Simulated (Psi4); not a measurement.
# HF/STO-3G run of TiF4 (SMILES [F][Ti]([F])([F])[F])

Aim: the vertical ionisation energy of TiF4 at HF/STO-3G, from 2 runs. 

Program for the calculation: Psi4 1.11.

4 further runs of the same task are left out: 4 that didn't finish.

## Step 1: The system as given

TiF4 has 5 atoms, charge 0, and is taken as a singlet. As SMILES, `[F][Ti]([F])([F])[F]`. Geometry: relaxed at PBE0-D4/def2-TZVP.

Bond lengths: F1–Ti2 1.740 Å, Ti2–F3 1.740 Å, Ti2–F4 1.740 Å, Ti2–F5 1.740 Å. Angles: F1–Ti2–F3 109.5°, F1–Ti2–F4 109.5°, F1–Ti2–F5 109.5°, F3–Ti2–F4 109.5°, F3–Ti2–F5 109.5°, F4–Ti2–F5 109.5°.

## Step 2: A single-point energy at HF/STO-3G

Contents of job.inp:

```
memory 2.2 GB

molecule m {
  F      0.175050    -0.756690     1.556510
  Ti    -0.000010     0.000040     0.000020
  F     -1.250130     1.207040     0.079520
  F     -0.427660    -1.200750    -1.183680
  F      1.502740     0.750380    -0.452370
  symmetry c1
  no_reorient
  no_com
}

set basis STO-3G
set reference rhf
set puream true
set e_convergence 1e-09
set d_convergence 1e-08
set scf_type pk

e_tot, wfn = energy("hf", return_wfn=True)
print_variables()
```

The run is started by

```sh
psi4 -n 1 job.inp job.out
```

job.out, cut to the lines that bear on the results:

```text
[...]
  Running in c1 symmetry.
[...]
  Nuclear repulsion =  331.469148447918315
[...]
  Multiplicity = 1
[...]
  Nalpha       = 29
  Nbeta        = 29
[...]
    Number of basis functions: 38
[...]
   @RHF iter   1: -1232.10792630427386   -2.68599e+00   1.55806e-02 ADIIS/DIIS
[...]
   @RHF iter   9: -1232.38710205060102   -2.27374e-13   2.02513e-09 DIIS
[...]
    Orbital Energies [Eh]
    ---------------------
    Doubly Occupied:
       1A   -181.669241     2A    -25.920860     3A    -25.920857
       4A    -25.920856     5A    -25.920755     6A    -21.451677
       7A    -18.036315     8A    -18.036314     9A    -18.036314
      10A     -3.060281    11A     -2.009718    12A     -2.009716
      13A     -2.009715    14A     -1.451561    15A     -1.432009
      16A     -1.432007    17A     -1.432004    18A     -0.517437
      19A     -0.517435    20A     -0.517426    21A     -0.516729
      22A     -0.516718    23A     -0.506190    24A     -0.491147
      25A     -0.491147    26A     -0.491146    27A     -0.439957
      28A     -0.439956    29A     -0.439955
[...]
  @RHF Final Energy: -1232.38710205060102
   => Energetics <=
    Nuclear Repulsion Energy =            331.4691484479183146
    One-Electron Energy =               -2364.4416138685401165
    Two-Electron Energy =                 800.5853633700206728
    Total Energy =                      -1232.3871020506012428
[...]
 Multipole Moments:
 ------------------------------------------------------------------------------------
     Multipole            Electronic (a.u.)      Nuclear  (a.u.)        Total (a.u.)
 ------------------------------------------------------------------------------------
 L = 1.  Multiply by 2.5417464519 to convert [e a0] to [Debye]
 Dipole X            :          0.0003950           -0.0004157           -0.0000207
 Dipole Y            :         -0.0011962            0.0013228            0.0001267
 Dipole Z            :         -0.0004239            0.0004913            0.0000675
 Magnitude           :                                                    0.0001450
[...]
```

Run time: 2.4 s. Hardware: 1 thread of AMD EPYC 7B13 (Zen 3), shared host; peak memory 0.2 GiB.

## Step 3: The doublet cation: energy and forces at UHF/STO-3G

Contents of job.py:

```python
import psi4

psi4.set_memory(2200000000)
psi4.set_num_threads(1)
psi4.set_output_file('f4ti.out', False)

geom = psi4.geometry("""
1 2
F
Ti 1 1.739525
F 2 1.739531 1 109.46771
F 2 1.739519 1 109.47046 3 -120.00217
F 2 1.739518 4 109.4615 1 119.9992
units angstrom
symmetry c1
""")

options = {'reference': 'uhf', 'puream': True, 'e_convergence': 1e-09, 'd_convergence': 1e-08, 'scf_type': 'pk', 'maxiter': 100}
psi4.set_options(options)

e, wfn = psi4.gradient('scf/STO-3G', molecule=geom, return_wfn=True)
psi4.oeprop(wfn, 'QUADRUPOLE', 'DIPOLE', 'LOWDIN_CHARGES', title='SCF')
print('gradient / Eh bohr^-1')
print(e.np.round(6))
print(f'energy = {wfn.energy():.10f} Eh')
```

The run is started by

```sh
python job.py
```

f4ti.out, cut to the lines that bear on the results:

```text
[...]
  Running in c1 symmetry.
[...]
  Nuclear repulsion =  331.469194435593749
[...]
  Multiplicity = 2
[...]
  Nalpha       = 29
  Nbeta        = 28
[...]
    Number of basis functions: 38
[...]
   @UHF iter   1: -1231.74509887245699   -2.32316e+00   1.37146e-02 DIIS/ADIIS
[...]
   @UHF iter  45: -1232.02961612565673   -5.45697e-12   8.64874e-09 DIIS
[...]
   @S^2 Observed:                7.565488632E-01
[...]
  @UHF Final Energy: -1232.02961612565673
   => Energetics <=
    Nuclear Repulsion Energy =            331.4691944355937494
    One-Electron Energy =               -2344.9090874732210068
    Two-Electron Energy =                 781.4102769119707546
    Total Energy =                      -1232.0296161256565028
  UHF NO Occupations:
  HONO-2 :   27  A 1.9994717
  HONO-1 :   28  A 1.9977723
[...]
  -Total Gradient:
     Atom            X                  Y                   Z
    ------   -----------------  -----------------  -----------------
       1        0.008091840787    -0.003648768796    -0.067878195529
       2       -0.213340946937     0.122737846801     0.087258122259
       3        0.006465686325    -0.065058436388     0.019024298518
       4        0.138279740101    -0.080674353068    -0.056146084018
       5        0.060503679723     0.026643711451     0.017741858772
[...]
 Multipole Moments:
 ------------------------------------------------------------------------------------
     Multipole            Electronic (a.u.)      Nuclear  (a.u.)        Total (a.u.)
 ------------------------------------------------------------------------------------
 L = 1.  Multiply by 2.5417464519 to convert [e a0] to [Debye]
 Dipole X            :         -1.4306904           -0.0000253           -1.4307157
 Dipole Y            :          0.8751992            0.0000352            0.8752344
 Dipole Z            :          0.5662106            0.0000014            0.5662120
 Magnitude           :                                                    1.7701917
 L = 2.  Multiply by 1.3450342976 to convert [e a0^2] to [Debye ang]
 Quadrupole XX       :       -149.3879765          129.6537188          -19.7342577
 Quadrupole XY       :         -2.0417381            0.0014245           -2.0403135
[...]
```

The script printed:

```text
gradient / Eh bohr^-1
[[ 0.008092 -0.003649 -0.067878]
 [-0.213341  0.122738  0.087258]
 [ 0.006466 -0.065058  0.019024]
 [ 0.13828  -0.080674 -0.056146]
 [ 0.060504  0.026644  0.017742]]
energy = -1232.0296161257 Eh
```

It took 3.3 s on 1 thread of AMD EPYC 7B13 (Zen 3), shared host; peak memory 0.2 GiB.

## Step 4: Summary of results

At HF/STO-3G:

| quantity | value |
| --- | --- |
| singlet TiF4: total energy | -1232.38710 Eh |
| singlet TiF4: dipole moment | 0.00 D |
| singlet TiF4: HOMO energy | -11.97 eV |
| singlet TiF4: LUMO energy | 9.45 eV |
| singlet TiF4: HOMO–LUMO gap | 21.43 eV |
| doublet cation: total energy | -1232.02962 Eh |
| doublet cation: HOMO energy (highest over α and β) | -18.79 eV |
| doublet cation: LUMO energy (lowest over α and β) | -7.61 eV |
| doublet cation: ⟨S²⟩ | 0.757 |
| doublet cation: largest force on an atom | 13.428 eV/Å |
| vertical ionisation energy (to the doublet cation) | 9.728 eV |

What this shows: Removing an electron at fixed nuclei costs 9.73 eV (224 kcal/mol). −ε(HOMO) before ionisation, 11.97 eV, is 2.24 eV above this ionisation energy. In a minimal basis such a difference can be off by several eV, whatever the method.
